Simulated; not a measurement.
# InBiO: one candidate structure, part 2 of 2

Aim: relax InBiO from this start, LiBeAs type (P4/nmm, No. 129), and see where it ends.

DFT PBE, scalar-relativistic, plane waves, PAW. The steps go on from the part before.

### 4 The relaxation (candidate A)

File input.yaml:

```yaml
crystal:
  lattice:
    - [4.9535264544, 0.0, 0.0]
    - [0.0, 4.9535264544, 0.0]
    - [0.0, 0.0, 5.4733285413]
  atoms:
    - { symbol: In, position: [0.0, 0.5, 0.4888333819] }
    - { symbol: In, position: [0.5, 0.0, 0.5111666181] }
    - { symbol: Bi, position: [0.0, 0.0, 0.0] }
    - { symbol: Bi, position: [0.5, 0.5, 0.0] }
    - { symbol: O, position: [0.0, 0.5, 0.9126893945] }
    - { symbol: O, position: [0.5, 0.0, 0.0873106055] }
basis:
  ecutwfc: 420
kpoints:
  mp_grid: { grid: [8, 8, 8] }
hamiltonian:
  xc: pbe
scf:
  occupations: { method: gaussian, width: 0.1 }
output:
  forces: true
  stress: true
  eigenvalues: true
relax:
  adjacent_minimum: "off"
  f_tol: 0.01
  max_steps: 80
  cell: { stress_tol: 0.05 }
```

On the command line:

```console
> dft run input.yaml --threads 1 --pin off --max-ram 2560MiB --backend cpu --events-out ev --progress --plain --runs-dir out
```

The log of the run:

```text
Warning: RAYON_NUM_THREADS=1 ignored (pool sized by the plan → 1); use --threads N
Engine: dft, x86_64-unknown-linux-gnu
Pseudopotentials: kind: paw
Pseudopotential: In, paw, valence charge 13, recommended cutoff 420 eV (normal), In.paw
Pseudopotential: Bi, paw, valence charge 15, recommended cutoff 420 eV (normal), Bi.paw
Pseudopotential: O, paw, valence charge 6, recommended cutoff 420 eV (normal), O.paw
Functional definition: PBE
  parameter kappa = 0.804
  parameter beta = 0.06672455060314922
  exchange = pbe_x(kappa = kappa, mu = beta*pi^2/3)
  correlation = pbe_c(beta = beta)
Crystal: 6 atoms, lattice volume = 134.301 Å³
Basis set: ecut = 420 eV, 2639 PW (Γ), exchange–correlation on 72×72×80 points (8 copies of the dense FFT grid, shifted against one another)
Bands: 41, of which v1, the nominal top of the filled ones, is band 34 counted from 1 (33 counted from 0)
Symmetry: 16 space group operations
Space group: P4/nmm (ITA 129), of the structure as read, at distance tolerance 5.1e-5 Å
k-points: 75 of 512
Non-local potential: In, projectors of the file, l = 0: 2, l = 1: 2, l = 2: 2, l = 3: 2
Non-local potential: Bi, projectors of the file, l = 0: 2, l = 1: 2, l = 2: 2, l = 3: 2
Non-local potential: O, projectors of the file, l = 0: 2, l = 1: 2, l = 2: 1
PAW form: soft (Blöchl's): semilocal exchange-correlation on the pseudo side does not see the compensation charge
PAW one-centre angular grid: In, 590 points (default); XC on 64 Gauss nodes
PAW one-centre angular grid: Bi, 590 points (default); XC on 64 Gauss nodes
PAW one-centre angular grid: O, 110 points (default); XC on 64 Gauss nodes
Initial density: superposition of atomic densities (neutral atoms: chi_scale 0, normalization atom), corrected by the library's trained network
Initial wavefunctions: pseudopotential atomic-orbital guess
Functional: x = pbe(κ = 0.804, μ = 0.2195149727645171), c = pbe(β = 0.06672455060314922)
SCF iter   1: F=—  HF=-37121.169372 eV  |F-HF|=—  |Δ(HF+E_count)|=         —  Δρ=5.69e-3  dr2=7.49e-2  ethr=1.77e-3  ⟨swp⟩=6.8  Hψ=13176  notcnv=0  defer=5
preconditioner: auto → Kerker (q_TF=auto, 2.436 Å⁻¹)  [metal: Δε(μ)=0.053 eV  Ē_g=16.338 eV  σ=0.100 eV  W_gap=0.28  n_scr=28 (ndim 8)  ℏωp=26.4 eV  f_vac=0.000  D(μ)=1.47/eV (n_scr^D=6)]
SCF iter   2: F=—  HF=-37121.157187 eV  |F-HF|=—  |Δ(HF+E_count)|=   1.22e-2  Δρ=3.17e-3  dr2=3.06e-2  ethr=1.10e-4  ⟨swp⟩=1.0  Hψ=3677  notcnv=0  defer=5
SCF iter   3: F=—  HF=-37121.149912 eV  |F-HF|=—  |Δ(HF+E_count)|=   7.28e-3  Δρ=5.79e-4  dr2=1.22e-3  ethr=4.50e-5  ⟨swp⟩=2.0  Hψ=3272  notcnv=0  defer=5
SCF iter   4: F=—  HF=-37121.149736 eV  |F-HF|=—  |Δ(HF+E_count)|=   1.76e-4  Δρ=1.56e-4  dr2=6.88e-5  ethr=1.79e-6  ⟨swp⟩=2.0  Hψ=3782  notcnv=0  defer=5
SCF iter   5: F=—  HF=-37121.149674 eV  |F-HF|=—  |Δ(HF+E_count)|=   6.23e-5  Δρ=5.09e-5  dr2=1.10e-5  ethr=1.01e-7  ⟨swp⟩=2.1  Hψ=3972  notcnv=0  defer=5
SCF iter   6: F=—  HF=-37121.149672 eV  |F-HF|=—  |Δ(HF+E_count)|=   2.16e-6  Δρ=1.62e-5  dr2=7.76e-7  ethr=1.61e-8  ⟨swp⟩=2.0  Hψ=3522  notcnv=0  defer=5
SCF iter   7: F=-37121.149672 eV  HF=-37121.149672 eV  |F-HF|=7.41e-9  |Δ(HF+E_count)|=   1.36e-7  Δρ=5.25e-6  dr2=5.26e-8  ethr=1.47e-10  ⟨swp⟩=10.0  Hψ=14851  notcnv=0
SCF 1 converged in 7 iterations: F = -37121.149672 eV  dr2 = 5.26e-8
relax step   1: F+E_penalty+E_count = -37121.14967155 eV  Δ(F+E_penalty+E_count) = +0.000e0 eV  max|allowed force component| = 3.448e-2 eV/Å  Δτ_max = 0.0000 Å  P = -0.058 GPa  Ω = 134.301 Å³  (7 SCF iters, dr2 threshold 1.00e-7 eV, accepted)
Crystal: 6 atoms, lattice volume = 131.147 Å³
Basis set: ecut = 420 eV, 2597 PW (Γ), exchange–correlation on 72×72×80 points (8 copies of the dense FFT grid, shifted against one another)
Initial density: handed on by an earlier stage of this run
Initial wavefunctions: those handed on with the density
iter 1 solved again at ethr=4.02e-5 eV; its pass at ethr=3.10e-3 eV (dr2=2.73e-2 eV) is discarded
SCF iter   1: F=—  HF=-37121.158557 eV  |F-HF|=—  |Δ(HF+E_count)|=         —  Δρ=4.90e-3  dr2=2.78e-2  ethr=4.02e-5  ⟨swp⟩=1.6  Hψ=16229  notcnv=0
preconditioner: auto → Kerker (q_TF=auto, 2.445 Å⁻¹)  [metal: Δε(μ)=0.029 eV  Ē_g=16.361 eV  σ=0.100 eV  W_gap=0.16  n_scr=28 (ndim 8)  ℏωp=26.7 eV  f_vac=0.000  D(μ)=1.80/eV (n_scr^D=6)]
SCF iter   2: F=—  HF=-37121.152533 eV  |F-HF|=—  |Δ(HF+E_count)|=   6.02e-3  Δρ=2.34e-3  dr2=7.56e-3  ethr=4.02e-5  ⟨swp⟩=2.6  Hψ=4599  notcnv=0
SCF iter   3: F=—  HF=-37121.150854 eV  |F-HF|=—  |Δ(HF+E_count)|=   1.68e-3  Δρ=4.11e-4  dr2=4.05e-4  ethr=1.11e-5  ⟨swp⟩=2.1  Hψ=4616  notcnv=0
SCF iter   4: F=—  HF=-37121.150757 eV  |F-HF|=—  |Δ(HF+E_count)|=   9.70e-5  Δρ=1.08e-4  dr2=2.71e-5  ethr=5.96e-7  ⟨swp⟩=2.2  Hψ=3913  notcnv=0
SCF iter   5: F=—  HF=-37121.150755 eV  |F-HF|=—  |Δ(HF+E_count)|=   2.03e-6  Δρ=2.75e-5  dr2=1.95e-6  ethr=3.99e-8  ⟨swp⟩=2.0  Hψ=4483  notcnv=0
SCF iter   6: F=-37121.150754 eV  HF=-37121.150754 eV  |F-HF|=5.13e-8  |Δ(HF+E_count)|=   1.47e-7  Δρ=8.50e-6  dr2=1.64e-7  ethr=8.82e-10  ⟨swp⟩=6.6  Hψ=13739  notcnv=0
SCF 2 converged in 6 iterations: F = -37121.150754 eV  dr2 = 1.64e-7
relax step   2: F+E_penalty+E_count = -37121.15075440 eV  Δ(F+E_penalty+E_count) = -1.083e-3 eV  max|allowed force component| = 1.617e-1 eV/Å  Δτ_max = 0.0987 Å  P = +0.599 GPa  Ω = 131.147 Å³  energy of the carried Pulay correction = +4.134e-3 eV  (6 SCF iters, dr2 threshold 6.00e-7 eV, rejected (line search))
Crystal: 6 atoms, lattice volume = 134.715 Å³
Basis set: ecut = 420 eV, 2631 PW (Γ), exchange–correlation on 72×72×80 points (8 copies of the dense FFT grid, shifted against one another)
iter 1 solved again at ethr=2.25e-5 eV; its pass at ethr=3.10e-3 eV (dr2=1.53e-2 eV) is discarded
SCF iter   1: F=—  HF=-37121.159791 eV  |F-HF|=—  |Δ(HF+E_count)|=         —  Δρ=3.89e-3  dr2=1.55e-2  ethr=2.25e-5  ⟨swp⟩=2.2  Hψ=15460  notcnv=0
preconditioner: auto → Kerker (q_TF=auto, 2.434 Å⁻¹)  [metal: Δε(μ)=0.016 eV  Ē_g=16.306 eV  σ=0.100 eV  W_gap=0.09  n_scr=28 (ndim 8)  ℏωp=26.4 eV  f_vac=0.000  D(μ)=1.73/eV (n_scr^D=6)]
SCF iter   2: F=—  HF=-37121.156054 eV  |F-HF|=—  |Δ(HF+E_count)|=   3.74e-3  Δρ=1.83e-3  dr2=3.81e-3  ethr=2.25e-5  ⟨swp⟩=2.4  Hψ=4281  notcnv=0
SCF iter   3: F=—  HF=-37121.155165 eV  |F-HF|=—  |Δ(HF+E_count)|=   8.89e-4  Δρ=3.02e-4  dr2=1.55e-4  ethr=5.60e-6  ⟨swp⟩=2.0  Hψ=4665  notcnv=0
SCF iter   4: F=—  HF=-37121.155170 eV  |F-HF|=—  |Δ(HF+E_count)|=   4.58e-6  Δρ=8.44e-5  dr2=1.42e-5  ethr=2.28e-7  ⟨swp⟩=2.5  Hψ=4610  notcnv=0
SCF iter   5: F=—  HF=-37121.155073 eV  |F-HF|=—  |Δ(HF+E_count)|=   9.60e-5  Δρ=2.01e-5  dr2=9.69e-7  ethr=2.09e-8  ⟨swp⟩=2.4  Hψ=4741  notcnv=0
SCF iter   6: F=—  HF=-37121.155082 eV  |F-HF|=—  |Δ(HF+E_count)|=   8.92e-6  Δρ=3.68e-6  dr2=3.25e-8  ethr=1.42e-9  ⟨swp⟩=2.1  Hψ=4432  notcnv=0
SCF iter   7: F=—  HF=-37121.155082 eV  |F-HF|=—  |Δ(HF+E_count)|=   3.03e-9  Δρ=1.19e-6  dr2=2.31e-9  ethr=4.79e-11  ⟨swp⟩=2.1  Hψ=5044  notcnv=0
SCF iter   8: F=—  HF=-37121.155082 eV  |F-HF|=—  |Δ(HF+E_count)|=  4.37e-11  Δρ=4.04e-7  dr2=3.51e-10  ethr=3.40e-12  ⟨swp⟩=2.1  Hψ=4268  notcnv=0
SCF iter   9: F=-37121.155082 eV  HF=-37121.155082 eV  |F-HF|=0.00e0  |Δ(HF+E_count)|=  1.46e-11  Δρ=1.33e-7  dr2=4.50e-11  ethr=1.00e-12  ⟨swp⟩=5.0  Hψ=11407  notcnv=0
SCF 3 converged in 9 iterations: F = -37121.155082 eV  dr2 = 4.50e-11
relax step   3: F+E_penalty+E_count = -37121.15508241 eV  Δ(F+E_penalty+E_count) = -5.411e-3 eV  max|allowed force component| = 4.271e-2 eV/Å  Δτ_max = 0.0294 Å  P = -0.710 GPa  Ω = 134.715 Å³  energy of the carried Pulay correction = -5.347e-4 eV  (9 SCF iters, accepted)
Crystal: 6 atoms, lattice volume = 133.844 Å³
Basis set: ecut = 420 eV, 2629 PW (Γ), exchange–correlation on 72×72×80 points (8 copies of the dense FFT grid, shifted against one another)
iter 1 solved again at ethr=1.86e-6 eV; its pass at ethr=3.10e-3 eV (dr2=1.27e-3 eV) is discarded
SCF iter   1: F=—  HF=-37121.157576 eV  |F-HF|=—  |Δ(HF+E_count)|=         —  Δρ=8.12e-4  dr2=1.24e-3  ethr=1.86e-6  ⟨swp⟩=2.7  Hψ=14529  notcnv=0
preconditioner: auto → Kerker (q_TF=auto, 2.437 Å⁻¹)  [metal: Δε(μ)=0.070 eV  Ē_g=16.324 eV  σ=0.100 eV  W_gap=0.36  n_scr=28 (ndim 8)  ℏωp=26.5 eV  f_vac=0.000  D(μ)=1.82/eV (n_scr^D=6)]
SCF iter   2: F=—  HF=-37121.157374 eV  |F-HF|=—  |Δ(HF+E_count)|=   2.02e-4  Δρ=4.12e-4  dr2=5.28e-4  ethr=1.82e-6  ⟨swp⟩=1.0  Hψ=3078  notcnv=0
SCF iter   3: F=—  HF=-37121.157162 eV  |F-HF|=—  |Δ(HF+E_count)|=   2.12e-4  Δρ=1.12e-4  dr2=7.82e-5  ethr=7.76e-7  ⟨swp⟩=1.8  Hψ=3206  notcnv=0
SCF iter   4: F=—  HF=-37121.157138 eV  |F-HF|=—  |Δ(HF+E_count)|=   2.39e-5  Δρ=4.47e-5  dr2=3.80e-6  ethr=1.15e-7  ⟨swp⟩=2.1  Hψ=3752  notcnv=0
iter 5 did not close the SCF: its close was put off for the readings that it lacked (scf_convergence_deferred on its scf_iter line)
SCF iter   5: F=-37121.157137 eV  HF=-37121.157137 eV  |F-HF|=1.46e-7  |Δ(HF+E_count)|=   8.90e-7  Δρ=1.27e-5  dr2=3.68e-7  ethr=5.59e-9  ⟨swp⟩=2.0  Hψ=4730  notcnv=0
SCF iter   6: F=-37121.157137 eV  HF=-37121.157137 eV  |F-HF|=6.21e-9  |Δ(HF+E_count)|=   2.52e-8  Δρ=4.22e-6  dr2=3.50e-8  ethr=5.41e-10  ⟨swp⟩=3.5  Hψ=11299  notcnv=0
SCF 4 converged in 6 iterations: F = -37121.157137 eV  dr2 = 3.50e-8
relax step   4: F+E_penalty+E_count = -37121.15713715 eV  Δ(F+E_penalty+E_count) = -2.055e-3 eV  max|allowed force component| = 5.611e-2 eV/Å  Δτ_max = 0.0167 Å  P = -0.230 GPa  Ω = 133.844 Å³  energy of the carried Pulay correction = +5.938e-4 eV  (6 SCF iters, dr2 threshold 6.00e-7 eV, accepted)
Crystal: 6 atoms, lattice volume = 133.081 Å³
iter 1 solved again at ethr=6.77e-6 eV; its pass at ethr=3.10e-3 eV (dr2=4.61e-3 eV) is discarded
SCF iter   1: F=—  HF=-37121.162709 eV  |F-HF|=—  |Δ(HF+E_count)|=         —  Δρ=2.29e-3  dr2=4.56e-3  ethr=6.77e-6  ⟨swp⟩=1.2  Hψ=14215  notcnv=0
preconditioner: auto → Kerker (q_TF=auto, 2.439 Å⁻¹)  [metal: Δε(μ)=0.071 eV  Ē_g=16.337 eV  σ=0.100 eV  W_gap=0.36  n_scr=28 (ndim 8)  ℏωp=26.5 eV  f_vac=0.000  D(μ)=1.79/eV (n_scr^D=6)]
SCF iter   2: F=—  HF=-37121.161584 eV  |F-HF|=—  |Δ(HF+E_count)|=   1.13e-3  Δρ=1.07e-3  dr2=1.13e-3  ethr=6.71e-6  ⟨swp⟩=2.4  Hψ=4813  notcnv=0
SCF iter   3: F=—  HF=-37121.161310 eV  |F-HF|=—  |Δ(HF+E_count)|=   2.74e-4  Δρ=1.43e-4  dr2=3.73e-5  ethr=1.67e-6  ⟨swp⟩=2.0  Hψ=4792  notcnv=0
SCF iter   4: F=—  HF=-37121.161225 eV  |F-HF|=—  |Δ(HF+E_count)|=   8.47e-5  Δρ=3.53e-5  dr2=3.41e-6  ethr=5.48e-8  ⟨swp⟩=2.0  Hψ=3842  notcnv=0
iter 5 did not close the SCF: its close was put off for the readings that it lacked (scf_convergence_deferred on its scf_iter line)
SCF iter   5: F=-37121.161225 eV  HF=-37121.161225 eV  |F-HF|=1.37e-7  |Δ(HF+E_count)|=   3.62e-7  Δρ=1.17e-5  dr2=3.68e-7  ethr=5.02e-9  ⟨swp⟩=2.7  Hψ=4662  notcnv=0
SCF iter   6: F=-37121.161225 eV  HF=-37121.161225 eV  |F-HF|=3.51e-9  |Δ(HF+E_count)|=   2.14e-8  Δρ=3.42e-6  dr2=2.50e-8  ethr=5.40e-10  ⟨swp⟩=3.3  Hψ=11588  notcnv=0
SCF 5 converged in 6 iterations: F = -37121.161225 eV  dr2 = 2.50e-8
relax step   5: F+E_penalty+E_count = -37121.16122505 eV  Δ(F+E_penalty+E_count) = -4.088e-3 eV  max|allowed force component| = 8.636e-3 eV/Å  Δτ_max = 0.0278 Å  P = +0.036 GPa  Ω = 133.081 Å³  energy of the carried Pulay correction = +1.588e-3 eV  (6 SCF iters, dr2 threshold 4.82e-7 eV, accepted)
Basis set: ecut = 420 eV, 2629 PW (Γ), exchange–correlation on 72×72×72 points (8 copies of the dense FFT grid, shifted against one another)
Initial wavefunctions: pseudopotential atomic-orbital guess (no wavefunctions were taken with the density)
iter 1 solved again at ethr=3.99e-8 eV; its pass at ethr=3.10e-3 eV (dr2=2.72e-5 eV) is discarded
SCF iter   1: F=—  HF=-37121.159847 eV  |F-HF|=—  |Δ(HF+E_count)|=         —  Δρ=8.69e-5  dr2=1.08e-6  ethr=3.99e-8  ⟨swp⟩=3.9  Hψ=22546  notcnv=0
preconditioner: auto → Kerker (q_TF=auto, 2.439 Å⁻¹)  [metal: Δε(μ)=0.071 eV  Ē_g=16.339 eV  σ=0.100 eV  W_gap=0.36  n_scr=28 (ndim 8)  ℏωp=26.5 eV  f_vac=0.000  D(μ)=1.79/eV (n_scr^D=6)]
SCF iter   2: F=—  HF=-37121.159772 eV  |F-HF|=—  |Δ(HF+E_count)|=   7.53e-5  Δρ=4.48e-5  dr2=2.67e-7  ethr=1.59e-9  ⟨swp⟩=2.0  Hψ=4868  notcnv=0
SCF iter   3: F=—  HF=-37121.159778 eV  |F-HF|=—  |Δ(HF+E_count)|=   6.03e-6  Δρ=3.86e-6  dr2=9.49e-9  ethr=3.92e-10  ⟨swp⟩=2.0  Hψ=4872  notcnv=0
SCF iter   4: F=—  HF=-37121.159778 eV  |F-HF|=—  |Δ(HF+E_count)|=   2.54e-8  Δρ=7.33e-7  dr2=1.58e-9  ethr=1.39e-11  ⟨swp⟩=2.0  Hψ=4845  notcnv=0
SCF iter   5: F=—  HF=-37121.159778 eV  |F-HF|=—  |Δ(HF+E_count)|=  1.53e-10  Δρ=3.16e-7  dr2=3.66e-10  ethr=2.32e-12  ⟨swp⟩=2.2  Hψ=4619  notcnv=0
SCF iter   6: F=-37121.159778 eV  HF=-37121.159778 eV  |F-HF|=0.00e0  |Δ(HF+E_count)|=  1.24e-10  Δρ=7.34e-8  dr2=1.31e-11  ethr=1.00e-12  ⟨swp⟩=4.0  Hψ=12187  notcnv=0
SCF 6 converged in 6 iterations: F = -37121.159778 eV  dr2 = 1.31e-11
relax step   6: F+E_penalty+E_count = -37121.15977776 eV  Δ(F+E_penalty+E_count) = +1.447e-3 eV  max|allowed force component| = 8.066e-3 eV/Å  Δτ_max = 0.0000 Å  P = +0.021 GPa  Ω = 133.081 Å³  stress off target by 3.67e-2 GPa  SCF on the basis re-selected at this cell (its energy is not comparable with the rows above)  (6 SCF iters)
basis re-selected at this cell: Δ(F+E_penalty+E_count) = +1.447e-3 eV, ΔP = -0.015 GPa vs the last step (what re-selecting the basis moved, of the pressure what is left beyond the Pulay correction that the steps carried, after the strain that the cell walked since its last selection, with what the two solves' SCF thresholds leave and, on support functions, any second-order correction that the steps lacked; it is no measure of the basis error at this ecutwfc). The dense FFT grid was sized anew with the basis: this SCF ran on 36×36×36 points, the steps before it on 36×36×40, so part of this shift can come from that change (see relax.cell in the input reference). This SCF's stress stands 3.67e-2 GPa from its target on what of the cell is left free (relax.cell.stress_tol is 5.00e-2 GPa) and its largest allowed force component is 8.07e-3 eV/Å (relax.f_tol is 1.00e-2 eV/Å): within both
SCF converged after 6 iterations
Free energy (F): -37121.159778 eV
Harris-Foulkes:  -37121.159778 eV  (|F-HF|=0.00e0)
Internal energy: -37121.150804 eV  (E = F + TS)
E sigma→0 (E₀):  -37121.155291 eV
Entropy (-TS):   -0.008974 eV (-1.496 meV/atom)
Fermi energy:    10.312379 eV
--- Per-component energies (eV) ---
  E_band       = -244.002507
  E_kinetic    = 1430.092020
  E_local      = -5830.617751  (includes V_loc(G=0)·N_el)
  E_nonlocal   = 1952.414118
  E_hartree    = 2059.689128
  E_xc         = -881.987929
  E_vxc        = -676.067076  (∫ρ·V_xc dr)
  E_paw        = -29944.435594  (= ΣΔE_a)
  E_vpaw       = -1239.205886  (= ΣTr[D̂ρ^β])
  E_aug_tail   = 0.003916  (compensation charges beyond the density's cutoff)
  E_ewald      = -5906.308712
  E_smearing   = -0.008974  (= −TS)
  E_closure    = 0.000000  (closes the sum)
  Σ components = -37121.159778   (vs F -37121.159778, Δ=0.00e0)
--- Forces (eV/Å), atoms counted from 1 ---
  atom   1  In    -0.00000000     0.00000000     0.00806567
  atom   2  In     0.00000000     0.00000000    -0.00806567
  atom   3  Bi     0.00000000     0.00000000    -0.00000000
  atom   4  Bi    -0.00000000     0.00000000     0.00000000
  atom   5  O     -0.00000000     0.00000000    -0.00671167
  atom   6  O      0.00000000     0.00000000     0.00671167
  max |Σ_I F_I| component: 8.67e-19 eV/Å
--- Stress (GPa, compression-positive) ---
        0.036696       0.000000       0.000000
        0.000000       0.036696       0.000000
        0.000000       0.000000      -0.011653
  P = ⅓ Tr σ = 0.0206 GPa (0.206 kbar)
--- Band table (eV; the first three rows and the last of 75) ---
  k-point 0: bands = ["-13.2775", "-13.2394", "-13.0563", "-13.0346", "-13.0241", "-13.0071", "-13.0071", "-12.9679", "-12.9679", "-12.8959", "-8.5893", "-7.8247", "-4.2787", "-4.2085", "-4.1081", "-4.1081", "-4.0543", "-4.0442", "-4.0442", "-4.0403", "-3.9839", "-3.8765", "-0.3394", "0.5575", "3.8622", "3.8622", "4.2931", "4.9687", "5.8165", "5.8165", "7.1202", "7.7950", "10.6923", "10.6923", "10.7393", "10.8300", "13.6354", "13.6354", "13.8610", "13.8610", "14.9594"]
  k-point 1: bands = ["-13.2773", "-13.2394", "-13.0562", "-13.0346", "-13.0239", "-13.0071", "-13.0071", "-12.9679", "-12.9679", "-12.8957", "-8.5818", "-7.8193", "-4.2787", "-4.2077", "-4.1099", "-4.1099", "-4.0543", "-4.0481", "-4.0449", "-4.0449", "-3.9838", "-3.8962", "-0.3250", "0.5593", "3.7820", "3.8883", "3.8883", "5.4372", "5.8198", "5.8198", "7.1540", "8.0173", "10.5733", "10.6255", "10.6255", "10.9444", "13.1997", "13.1997", "14.2947", "14.2947", "15.3573"]
  k-point 2: bands = ["-13.2768", "-13.2394", "-13.0562", "-13.0346", "-13.0236", "-13.0071", "-13.0071", "-12.9679", "-12.9679", "-12.8953", "-8.5636", "-7.8062", "-4.2787", "-4.2056", "-4.1142", "-4.1142", "-4.0659", "-4.0545", "-4.0466", "-4.0466", "-3.9838", "-3.9450", "-0.2874", "0.5638", "3.1758", "3.9533", "3.9533", "5.7520", "5.8264", "5.8264", "7.5131", "8.5444", "10.2397", "10.4592", "10.4592", "11.2597", "12.7998", "12.7998", "14.7102", "14.7102", "15.2276"]
  k-point 74: bands = ["-13.1599", "-13.1599", "-13.1122", "-13.1122", "-13.0225", "-13.0225", "-12.9631", "-12.9631", "-12.9197", "-12.9197", "-8.1889", "-8.1889", "-4.1865", "-4.1865", "-4.1666", "-4.1666", "-4.1136", "-4.1136", "-4.0398", "-4.0398", "-3.9939", "-3.9939", "-1.0984", "-1.0984", "4.3756", "4.3756", "5.8083", "5.8083", "7.9111", "7.9111", "8.2616", "8.2616", "8.7924", "8.7924", "8.8871", "8.8871", "13.4918", "13.4918", "14.1399", "14.1399", "15.6026"]
--- Relaxed structure (5 steps of the walk, 4 accepted, 1 SCFs on fresh bases) ---
  F+E_penalty+E_count = -37121.15977776 eV   max|allowed force component| = 8.066e-3 eV/Å   (the final SCF, on the basis selected at the relaxed cell)
  cell:  # Å, volume = 133.0808 Å³
    - [4.977034201466865, -1.8629225880740303e-34, 0.0]
    - [-1.8629225880740303e-34, 4.977034201466865, 0.0]
    - [0.0, 0.0, 5.372473675818466]
  atoms:
    - { symbol: In, position: [2.2274986802417414e-36, 0.5, 0.48144175073797124] }
    - { symbol: In, position: [0.5, 2.4046860752610047e-37, 0.5185582492620289] }
    - { symbol: Bi, position: [-3.847497720417548e-36, -9.745306726057607e-37, -2.1129415283431695e-19] }
    - { symbol: Bi, position: [0.5, 0.5, -2.1129415283431702e-19] }
    - { symbol: O, position: [1.0124994001098866e-36, 0.5, 0.9102836151146871] }
    - { symbol: O, position: [0.5, 1.6453115251786005e-37, 0.08971638488531296] }
```

It took 83 s on 1 thread of Intel Xeon 6975P-C (Granite Rapids), shared host; peak memory 0.67 GiB.

Step by step:

```
step  energy from step 1 (eV/cell)  largest force component (eV/Å)  pressure (GPa)  volume (Å³)
   1                        0.0000                          0.0345           -0.06       134.30
   2                       -0.0011                          0.1617            0.60       131.15
   3                       -0.0054                          0.0427           -0.71       134.71
   4                       -0.0075                          0.0561           -0.23       133.84
   5                       -0.0116                          0.0086            0.04       133.08
   6                       -0.0101                          0.0081            0.02       133.08
```

Step 1 is the start. Step 6 repeats the geometry before it on a plane-wave basis chosen anew for that cell, so its energy need not be comparable with the rows above. Step 2 was tried and not accepted.

|  | before | after | change |
| --- | --- | --- | --- |
| a (Å) | 4.954 | 4.977 | +0.5 % |
| b (Å) | 4.954 | 4.977 | +0.5 % |
| c (Å) | 5.473 | 5.372 | -1.8 % |
| volume (Å³/atom) | 22.38 | 22.18 | -0.9 % |
| shortest distance (Å) | 2.320 | 2.304 | -0.7 % |
| space group (0.01 Å) | P4/nmm | P4/nmm | same |

The run keeps the 16 symmetry operations of the start, so it could not have lowered the symmetry.

### 5 Results

What follows sums up all 2 parts.

Formation energies count from the elements, computed with the same settings in runs not shown here.

Rows marked E are candidates relaxed earlier by the same steps.

```
candidate                          start  space group at the end  atoms  volume (Å³/atom)  energy above the lowest (meV/atom)  gap on the mesh (eV)  formation energy (eV/atom)
       E1   RbLiS type (P4/nmm, No. 129)                  P4/nmm      6             22.20                                 0.0                  0.00                      -0.405
        A  LiBeAs type (P4/nmm, No. 129)                  P4/nmm      6             22.18                                 0.0                  0.00                      -0.405
```

E1 and A end within 0.1 meV/atom of each other in the same space group, most likely the same structure. Other structures, not tried here, may lie lower. With -0.40 eV/atom the lowest lies under the elements, which doesn't yet make it stable against other compounds of them. The runs treat Bi without spin-orbit coupling.

The cell is layered and no dispersion term is used, so the spacing and stiffness across the layers are uncertain.
